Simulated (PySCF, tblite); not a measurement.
# C3H10GeN2: infrared bands, NMR shifts, spin-spin couplings, electronic excitations and K edges in gas and solvents, part 2 of 3

tblite 0.8.0 and PySCF 2.14.0. Atoms count from 0. The steps go on from the part before.

## Step 6: Indirect couplings: B3LYP/pcSseg-1+pcJ-1

The job: settings as JSON, then the geometry in Å.

```
{"job": {"kind": "j", "xc": "B3LYP", "basis": "pcJ-1"}, "charge": 0, "multiplicity": 1}
C     -1.074831    -0.532368     1.309158
N     -1.048234     0.033570    -0.014491
C     -1.427319     1.419999    -0.067772
Ge     0.142093    -0.644366    -1.238234
C      2.008647    -0.176281    -0.802722
N      2.708996    -1.033857    -0.177408
H     -0.361445    -0.053643     2.013776
H     -2.083852    -0.432040     1.751878
H     -0.834972    -1.607143     1.278921
H     -2.444937     1.558807     0.344737
H     -0.754481     2.092326     0.507925
H     -1.446646     1.780352    -1.108392
H      0.021675    -2.174619    -1.197946
H     -0.248559    -0.027692    -2.597498
H      2.391199     0.832788    -1.070124
H      3.646152    -0.665156     0.030992
```

Method: B3LYP/pcJ-1 Ge:pcSseg-1 indirect spin-spin coupling, non-relativistic, gas phase.

What it wrote:

```text
coarse grid: 57920 points
cycle   1  E = -2306.5513959683  dE = -2.905e-01  |g| = 1.018e+00  |ddm| = 3.269e+00
cycle   2  E = -2306.4149878649  dE =  1.364e-01  |g| = 1.276e+00  |ddm| = 1.438e+00
cycle   3  E = -2306.6349107972  dE = -2.199e-01  |g| = 2.926e-01  |ddm| = 1.049e+00
cycle   4  E = -2306.6517685388  dE = -1.686e-02  |g| = 9.565e-02  |ddm| = 2.289e-01
cycle   5  E = -2306.6532693797  dE = -1.501e-03  |g| = 2.734e-02  |ddm| = 6.740e-02
cycle   6  E = -2306.6534166804  dE = -1.473e-04  |g| = 8.617e-03  |ddm| = 2.476e-02
cycle   7  E = -2306.6534318977  dE = -1.522e-05  |g| = 1.185e-03  |ddm| = 8.369e-03
cycle   8  E = -2306.6534322534  dE = -3.557e-07  |g| = 2.673e-04  |ddm| = 1.457e-03
final grid: 122368 points
cycle   9  E = -2306.6534020199  dE = -4.084e-08  |g| = 3.279e-04  |ddm| = 1.518e-03
cycle  10  E = -2306.6534019994  dE =  2.049e-08  |g| = 4.496e-04  |ddm| = 5.550e-04
cycle  11  E = -2306.6534020427  dE = -4.329e-08  |g| = 8.362e-05  |ddm| = 3.415e-04
cycle  12  E = -2306.6534020442  dE = -1.534e-09  |g| = 1.073e-05  |ddm| = 5.661e-05
cycle  13  E = -2306.6534020442  dE = -2.046e-11  |g| = 3.482e-06  |ddm| = 9.077e-06
converged SCF energy = -2306.6534020442

Indirect spin-spin couplings (Hz)
  i      j    bonds     total        FC       PSO       DSO        SD
  0 C    1 N    1     -7.718    -7.512     0.448    -0.133    -0.522
  0 C    2 C    2      0.497     0.766    -0.269     0.001         -
  0 C    4 C    3     -0.744    -0.725    -0.003    -0.016         -
  0 C    6 H    1    138.024   136.500     0.650     0.874         -
  0 C    7 H    1    140.250   138.765     0.652     0.832         -
  0 C    8 H    1    138.546   136.985     0.656     0.905         -
  0 C    9 H    3      2.582     2.546    -0.009     0.045         -
  0 C   10 H    3      1.796     1.752     0.028     0.017         -
  0 C   11 H    3     12.752    12.754     0.485    -0.487         -
  0 C   12 H    3      0.623     0.628    -0.019     0.014         -
  0 C   13 H    3      5.841     6.313     0.293    -0.765         -
  1 N    2 C    1     -7.933    -7.745     0.457    -0.132    -0.514
  1 N    4 C    2     -0.109    -0.331     0.245     0.025    -0.049
  1 N    5 N    3      0.136     0.321    -0.086    -0.011    -0.089
  1 N    6 H    2      0.224     0.478    -0.225    -0.031     0.003
  1 N    7 H    2     -2.309    -2.046    -0.208    -0.046    -0.009
  1 N    8 H    2     -1.969    -1.726    -0.140    -0.079    -0.024
  1 N    9 H    2     -2.321    -2.058    -0.209    -0.045    -0.008
  1 N   10 H    2      0.198     0.447    -0.224    -0.028     0.003
  1 N   11 H    2     -1.846    -1.606    -0.141    -0.074    -0.024
  1 N   12 H    2     -9.058    -9.295     0.026     0.191     0.021
  1 N   13 H    2     -7.702    -7.927     0.029     0.171     0.025
  1 N   14 H    3     -0.059    -0.156     0.028     0.086    -0.018
  2 C    4 C    3     -0.747    -0.722    -0.003    -0.022         -
  2 C    6 H    3      1.817     1.772     0.031     0.015         -
  2 C    7 H    3      2.682     2.647    -0.009     0.044         -
  2 C    8 H    3     13.132    13.130     0.488    -0.486         -
  2 C    9 H    1    140.744   139.277     0.643     0.824         -
  2 C   10 H    1    136.917   135.375     0.680     0.862         -
  2 C   11 H    1    137.304   135.721     0.694     0.889         -
  2 C   12 H    3      6.131     6.599     0.289    -0.756         -
  2 C   13 H    3      1.091     1.068    -0.034     0.057         -
  4 C    5 N    1      2.860    -5.491    10.110    -0.070    -1.689
  4 C    6 H    4      0.996     0.920    -0.070     0.146         -
  4 C    7 H    4      0.989     1.080     0.226    -0.316         -
  4 C    9 H    4      0.799     0.898     0.208    -0.308         -
  4 C   10 H    4      0.540     0.493    -0.094     0.141         -
  4 C   12 H    2     14.771    15.297    -0.053    -0.473         -
  4 C   13 H    2     21.659    22.202    -0.071    -0.472         -
  4 C   14 H    1    151.315   150.865    -0.715     1.166         -
  4 C   15 H    2    -12.588    -9.232    -2.856    -0.500         -
  5 N    6 H    5     -0.235    -0.181     0.015    -0.049    -0.020
  5 N    7 H    5     -0.433    -0.454    -0.070     0.092    -0.001
  5 N   12 H    3      0.427     0.385     0.085    -0.038    -0.005
  5 N   13 H    3     -7.670    -7.967     0.003     0.283     0.011
  5 N   14 H    2      2.816     1.307     1.389     0.229    -0.110
  5 N   15 H    1    -42.326   -41.566    -0.582    -0.226     0.048
  6 H    7 H    2    -10.130   -10.463     2.250    -1.918         -
  6 H    8 H    2    -12.435   -12.925     2.214    -1.724         -
  6 H    9 H    4      1.493     1.414     0.611    -0.532         -
  6 H   10 H    4      1.346     1.095    -0.996     1.247         -
  6 H   11 H    4     -0.532    -0.544     1.599    -1.588         -
  6 H   12 H    4     -0.227     0.142     0.677    -1.046         -
  6 H   13 H    4     -1.192     0.260     1.158    -2.611         -
  6 H   15 H    6      0.159     0.142     0.218    -0.200         -
  7 H    8 H    2    -14.803   -15.194     2.268    -1.878         -
  7 H    9 H    4      0.479     0.260    -1.315     1.534         -
  7 H   10 H    4      1.503     1.425     0.600    -0.522         -
  7 H   11 H    4      0.152     0.109     1.535    -1.491         -
  7 H   12 H    4      0.180     0.268     0.761    -0.849         -
  7 H   13 H    4      0.651     1.521     1.106    -1.977         -
  7 H   14 H    5     -0.306    -0.040     0.964    -1.230         -
  8 H    9 H    4      0.179     0.131     1.526    -1.478         -
  8 H   10 H    4     -0.523    -0.536     1.597    -1.584         -
  8 H   11 H    4      2.472     2.597     1.845    -1.969         -
  8 H   12 H    4      0.690    -0.335    -1.346     2.370         -
  8 H   13 H    4     -0.427     1.669     0.998    -3.094         -
  8 H   14 H    5     -0.420    -0.005     0.796    -1.211         -
  9 H   10 H    2    -10.364   -10.688     2.239    -1.914         -
  9 H   11 H    2    -14.916   -15.293     2.278    -1.900         -
  9 H   12 H    4      0.483     1.337     1.061    -1.915         -
  9 H   13 H    4      0.257     0.309     0.803    -0.855         -
  9 H   14 H    5      0.218     0.374     0.783    -0.939         -
 10 H   11 H    2    -11.804   -12.274     2.279    -1.810         -
 10 H   12 H    4     -1.089     0.400     1.190    -2.679         -
 10 H   13 H    4     -0.161     0.068     0.602    -0.831         -
 10 H   14 H    5      0.351     0.175    -0.580     0.755         -
 11 H   12 H    4     -0.157     1.832     0.936    -2.924         -
 11 H   13 H    4      0.784    -0.339    -1.385     2.508         -
 11 H   15 H    6     -0.287     0.010     0.682    -0.979         -
 12 H   13 H    2     16.211    19.962     1.058    -4.809         -
 12 H   14 H    3      8.541    10.370     1.527    -3.356         -
 12 H   15 H    4     -0.789    -0.548     1.370    -1.612         -
 13 H   14 H    3     -1.541    -1.342     0.088    -0.286         -
 13 H   15 H    4      5.531     6.475     1.179    -2.122         -
 14 H   15 H    3     23.371    23.852    -0.425    -0.056         -
```

Wall time 1.7 min (1 thread of Arm Neoverse V1, shared host); peak memory 1.1 GiB.

A choice of the couplings up to four bonds, sorted by the number of bonds, with means over like pairs; isotopes 13C, 1H, 15N:

```
   pair  bonds  J (Hz)  Fermi contact (Hz)  dihedral (°)
 C4–H14      1   151.3               150.9             –
  C0–H6      1   138.6               137.1             –
 N5–H15      1   -42.3               -41.6             –
  C0–N1      1    -7.8                -7.6             –
  C4–N5      1     2.9                -5.5             –
 C4–H12      2    18.2                18.7             –
H12–H13      2    16.2                20.0             –
 C4–H15      2   -12.6                -9.2             –
  H6–H7      2   -12.4               -12.8             –
 N1–H12      2    -8.4                -8.6             –
 N5–H14      2     2.8                 1.3             –
  N1–H6      2    -1.3                -1.1             –
H14–H15      3    23.4                23.9             0
  C0–H9      3     5.8                 5.8             –
 N5–H12      3    -3.6                -3.8             –
H12–H14      3     3.5                 4.5             –
 C0–H12      3     3.4                 3.7             –
H12–H15      4     2.4                 3.0             –
```

The spin-dipole term was solved for some atoms only; pairs without it lack that part.

The response was solved for the nuclei of C, H, N alone, so couplings that need other nuclei can be missing.

Quadrupole couplings from the field gradients of the same density:

```
atom  isotope  eQq/h (MHz)     η
 Ge3     73Ge        -27.2  0.58
  N1      14N       -5.828  0.21
  N5      14N       -5.127  0.51
```

## Step 7: TDDFT and polarisability: CAM-B3LYP/def2-SVPD

Same as in step 6 but for these lines:

```diff
@@ -1,2 +1,2 @@
-{"job": {"kind": "j", "xc": "B3LYP", "basis": "pcJ-1"}, "charge": 0, "multiplicity": 1}
+{"job": {"kind": "uv", "xc": "CAM-B3LYP", "basis": "def2-SVPD", "ip": true, "dynamic": false}, "charge": 0, "multiplicity": 1}
 C     -1.074831    -0.532368     1.309158
```

Level: TDDFT CAM-B3LYP/def2-SVPD, vertical, gas phase, core orbitals frozen in the response.

What it wrote:

```text
coarse grid: 57920 points
cycle   1  E = -2306.3261992057  dE = -1.599e-01  |g| = 5.586e-01  |ddm| = 5.270e+00
cycle   2  E = -2306.3019128538  dE =  2.429e-02  |g| = 6.875e-01  |ddm| = 1.913e+00
cycle   3  E = -2306.3832507200  dE = -8.134e-02  |g| = 8.131e-02  |ddm| = 1.029e+00
cycle   4  E = -2306.3844094061  dE = -1.159e-03  |g| = 4.155e-02  |ddm| = 1.589e-01
cycle   5  E = -2306.3847067290  dE = -2.973e-04  |g| = 6.455e-03  |ddm| = 5.379e-02
cycle   6  E = -2306.3847150302  dE = -8.301e-06  |g| = 4.020e-03  |ddm| = 1.694e-02
cycle   7  E = -2306.3847185102  dE = -3.480e-06  |g| = 6.138e-04  |ddm| = 5.711e-03
final grid: 122368 points
cycle   8  E = -2306.3846961265  dE = -1.141e-07  |g| = 6.000e-04  |ddm| = 4.629e-03
cycle   9  E = -2306.3846960732  dE =  5.331e-08  |g| = 8.306e-04  |ddm| = 2.035e-03
cycle  10  E = -2306.3846962155  dE = -1.424e-07  |g| = 5.823e-05  |ddm| = 1.014e-03
cycle  11  E = -2306.3846962166  dE = -1.025e-09  |g| = 3.786e-05  |ddm| = 1.450e-04
cycle  12  E = -2306.3846962170  dE = -4.447e-10  |g| = 1.232e-05  |ddm| = 1.109e-04
converged SCF energy = -2306.3846962170

Static polarisability (au): isotropic 84.482, principal 76.640 81.134 95.671

Singlet excitations
state   eV       nm        f      main configurations
  1   4.1858    296.2   0.01175   H->L 0.65, H-1->L 0.32
  2   5.1600    240.3   0.00875   H-1->L 0.57, H->L 0.30
  3   5.8837    210.7   0.02354   H->L+1 0.85
  4   6.3609    194.9   0.02520   H->L+2 0.78
  5   6.5457    189.4   0.00856   H->L+3 0.62, H->L+5 0.17
  6   6.6691    185.9   0.00597   H->L+4 0.49, H->L+5 0.25, H->L+6 0.09
  7   6.8108    182.0   0.00629   H->L+5 0.41, H->L+4 0.29, H->L+3 0.17
  8   7.0122    176.8   0.02485   H->L+6 0.67, H->L+5 0.09
  9   7.1868    172.5   0.00478   H->L+7 0.42, H-1->L+1 0.21, H-1->L+2 0.14
 10   7.4681    166.0   0.02609   H->L+7 0.28, H-5->L 0.13, H->L+8 0.10

Triplet excitations (Tamm-Dancoff, eV): 3.4915 4.6671 4.9999 5.7509
Vertical ionisation energy (delta-SCF) = 8.0059 eV
```

It took 1.7 min on 1 thread of Arm Neoverse V1, shared host; peak memory 1.1 GiB.

The orbitals next to the gap, with their largest atomic shares:

```
orbital      eV                         atoms
 HOMO−3  -10.85  Ge3 38 %, H12 26 %, H13 20 %
 HOMO−2  -10.57    N1 20 %, N5 19 %, Ge3 14 %
 HOMO−1   -8.94     N5 45 %, C4 17 %, Ge3 9 %
   HOMO   -7.42       N1 50 %, C2 8 %, C0 8 %
   LUMO    0.17    C4 33 %, N5 32 %, Ge3 14 %
 LUMO+1    1.19    Ge3 26 %, C4 12 %, C2 10 %
 LUMO+2    1.63   C4 20 %, H14 18 %, Ge3 14 %
```

With each of the 10 states as a Gaussian band of 0.4 eV half-width at 1/e, the curve within the window shown has maxima at 296 nm (ε 480), 178 nm (ε 1,900) L/(mol cm). Beyond the last state computed it falls off for lack of states. The curve at chosen wavelengths:

```csv
nm,ε (L/mol/cm)
160,655
167,1528
175,1907
182,1918
190,1894
197,1760
205,1480
212,1201
220,794
227,530
234,430
242,382
249,309
257,217
264,186
272,233
279,323
286,415
294,473
301,465
309,399
316,315
324,217
331,145
339,85
346,51
```

Further results of this job:

```
           property  computed
  dipole moment (D)      2.00
polarisability (Å³)     12.52
 HOMO–LUMO gap (eV)      7.58
      −ε(HOMO) (eV)      7.42
```

## Step 8: NMR shieldings: B3LYP/pcSseg-1

Same as in step 7 but for these lines:

```diff
@@ -1,2 +1,2 @@
-{"job": {"kind": "uv", "xc": "CAM-B3LYP", "basis": "def2-SVPD", "ip": true, "dynamic": false}, "charge": 0, "multiplicity": 1}
+{"job": {"kind": "nmr", "xc": "B3LYP", "basis": "pcSseg-1", "pop": false}, "charge": 0, "multiplicity": 1}
 C     -1.074831    -0.532368     1.309158
```

Level: GIAO B3LYP/pcSseg-1 NMR shielding, non-relativistic, gas phase.

What it wrote:

```text
coarse grid: 57920 points
cycle   1  E = -2306.5159405386  dE = -2.550e-01  |g| = 1.012e+00  |ddm| = 3.564e+00
cycle   2  E = -2306.3805824569  dE =  1.354e-01  |g| = 1.268e+00  |ddm| = 1.435e+00
cycle   3  E = -2306.5988491747  dE = -2.183e-01  |g| = 2.871e-01  |ddm| = 1.055e+00
cycle   4  E = -2306.6157070078  dE = -1.686e-02  |g| = 8.789e-02  |ddm| = 2.289e-01
cycle   5  E = -2306.6169600254  dE = -1.253e-03  |g| = 2.620e-02  |ddm| = 6.441e-02
cycle   6  E = -2306.6170979280  dE = -1.379e-04  |g| = 8.246e-03  |ddm| = 2.453e-02
cycle   7  E = -2306.6171122250  dE = -1.430e-05  |g| = 1.084e-03  |ddm| = 8.348e-03
cycle   8  E = -2306.6171125275  dE = -3.025e-07  |g| = 2.413e-04  |ddm| = 1.402e-03
final grid: 122368 points
cycle   9  E = -2306.6170944503  dE = -3.227e-08  |g| = 2.990e-04  |ddm| = 1.497e-03
cycle  10  E = -2306.6170944310  dE =  1.930e-08  |g| = 4.203e-04  |ddm| = 5.298e-04
cycle  11  E = -2306.6170944697  dE = -3.876e-08  |g| = 8.141e-05  |ddm| = 3.264e-04
cycle  12  E = -2306.6170944712  dE = -1.501e-09  |g| = 9.092e-06  |ddm| = 5.613e-05
cycle  13  E = -2306.6170944713  dE = -1.864e-11  |g| = 2.796e-06  |ddm| = 8.126e-06
converged SCF energy = -2306.6170944713

GIAO shielding tensors (ppm)
atom      isotropic    diamagn.    paramagn.     s11        s22        s33       span
  0 C      136.229     244.507    -108.278    112.690    117.677    178.321     65.631
  1 N      231.590     328.493     -96.903    204.036    229.006    261.729     57.693
  2 C      135.198     243.456    -108.259    111.594    114.932    179.067     67.473
  3 Ge    1367.497    2756.023   -1388.525   1289.996   1321.437   1491.059    201.062
  4 C      -17.391     257.806    -275.198   -113.121    -55.893    116.840    229.960
  5 N     -171.098     318.999    -490.097   -563.497   -174.127    224.331    787.827
  6 H       28.898      30.954      -2.055     24.261     27.043     35.390     11.130
  7 H       28.912      29.084      -0.172     24.560     26.280     35.896     11.335
  8 H       28.594      30.543      -1.949     23.907     27.005     34.869     10.961
  9 H       28.814      28.590       0.224     24.474     26.144     35.825     11.351
 10 H       28.792      30.404      -1.612     24.036     26.823     35.516     11.480
 11 H       28.449      29.949      -1.499     23.820     26.917     34.611     10.790
 12 H       26.874      29.359      -2.486     20.997     22.506     37.119     16.122
 13 H       26.535      29.319      -2.784     20.644     22.311     36.650     16.005
 14 H       22.175      31.394      -9.219     20.429     21.327     24.770      4.341
 15 H       19.389      29.197      -9.808     10.373     23.483     24.310     13.938
```

Run time: 23 s. Hardware: 1 thread of Arm Neoverse V1, shared host; peak memory 0.91 GiB.

This run: δ C4 196.6, C0 43.5, N5 434.6, N1 31.9, H15 11.99, H14 9.21 ppm (means over like atoms).

## Step 9: Nuclear shieldings: PBE0/pcSseg-1 in chloroform

Same as in step 8 but for these lines:

```diff
@@ -1,2 +1,2 @@
-{"job": {"kind": "nmr", "xc": "B3LYP", "basis": "pcSseg-1", "pop": false}, "charge": 0, "multiplicity": 1}
+{"job": {"kind": "nmr", "xc": "PBE0", "basis": "pcSseg-1", "solvent": "chloroform", "pop": true}, "charge": 0, "multiplicity": 1}
 C     -1.074831    -0.532368     1.309158
```

With the program's defaults for keys left out, this is: GIAO PBE0/pcSseg-1 NMR shielding, non-relativistic, IEF-PCM chloroform.

What it wrote:

```text
coarse grid: 57920 points
cycle   1  E = -2305.9455022932  dE = -2.662e-01  |g| = 9.171e-01  |ddm| = 3.555e+00
cycle   2  E = -2305.8832838402  dE =  6.222e-02  |g| = 1.030e+00  |ddm| = 1.080e+00
cycle   3  E = -2306.0136993447  dE = -1.304e-01  |g| = 1.936e-01  |ddm| = 7.378e-01
cycle   4  E = -2306.0209038141  dE = -7.204e-03  |g| = 7.284e-02  |ddm| = 1.595e-01
cycle   5  E = -2306.0218394457  dE = -9.356e-04  |g| = 1.147e-02  |ddm| = 4.708e-02
cycle   6  E = -2306.0218617717  dE = -2.233e-05  |g| = 5.651e-03  |ddm| = 1.146e-02
cycle   7  E = -2306.0218683530  dE = -6.581e-06  |g| = 6.080e-04  |ddm| = 4.813e-03
final grid: 122368 points
cycle   8  E = -2306.0218734640  dE = -5.321e-08  |g| = 6.089e-04  |ddm| = 1.808e-03
cycle   9  E = -2306.0218734113  dE =  5.263e-08  |g| = 8.441e-04  |ddm| = 1.362e-03
cycle  10  E = -2306.0218735423  dE = -1.310e-07  |g| = 9.804e-05  |ddm| = 7.165e-04
cycle  11  E = -2306.0218735443  dE = -2.022e-09  |g| = 3.205e-05  |ddm| = 9.845e-05
cycle  12  E = -2306.0218735445  dE = -1.501e-10  |g| = 3.250e-06  |ddm| = 2.200e-05
converged SCF energy = -2306.0218735445

GIAO shielding tensors (ppm)
atom      isotropic    diamagn.    paramagn.     s11        s22        s33       span
  0 C      142.594     245.605    -103.011    119.739    123.921    184.123     64.384
  1 N      242.000     329.048     -87.048    212.201    242.794    271.004     58.803
  2 C      141.630     244.470    -102.840    118.705    121.568    184.615     65.910
  3 Ge    1395.938    2756.429   -1360.491   1318.831   1353.588   1515.395    196.563
  4 C      -15.227     258.085    -273.312   -108.684    -62.903    125.906    234.590
  5 N     -153.718     321.202    -474.920   -526.185   -173.761    238.792    764.977
  6 H       28.808      30.779      -1.971     24.099     26.813     35.511     11.412
  7 H       28.768      29.141      -0.374     24.257     26.018     36.028     11.770
  8 H       28.487      30.354      -1.867     23.608     26.877     34.975     11.367
  9 H       28.700      28.641       0.059     24.201     25.922     35.977     11.777
 10 H       28.674      30.177      -1.503     23.856     26.560     35.607     11.751
 11 H       28.287      29.754      -1.467     23.438     26.724     34.700     11.262
 12 H       26.783      29.094      -2.311     20.868     22.393     37.088     16.220
 13 H       26.337      29.013      -2.675     20.407     22.049     36.556     16.149
 14 H       21.885      31.001      -9.117     19.873     21.071     24.710      4.837
 15 H       19.250      29.086      -9.836     11.126     23.116     23.509     12.383
```

Wall time 27 s (1 thread of Arm Neoverse V1, shared host); peak memory 1.1 GiB.

Key values: δ C4 200.4, C0 43.1, N5 421.5, N1 25.8, H15 12.00, H14 9.36 ppm (means over like atoms).

[end of part 2 of 3]
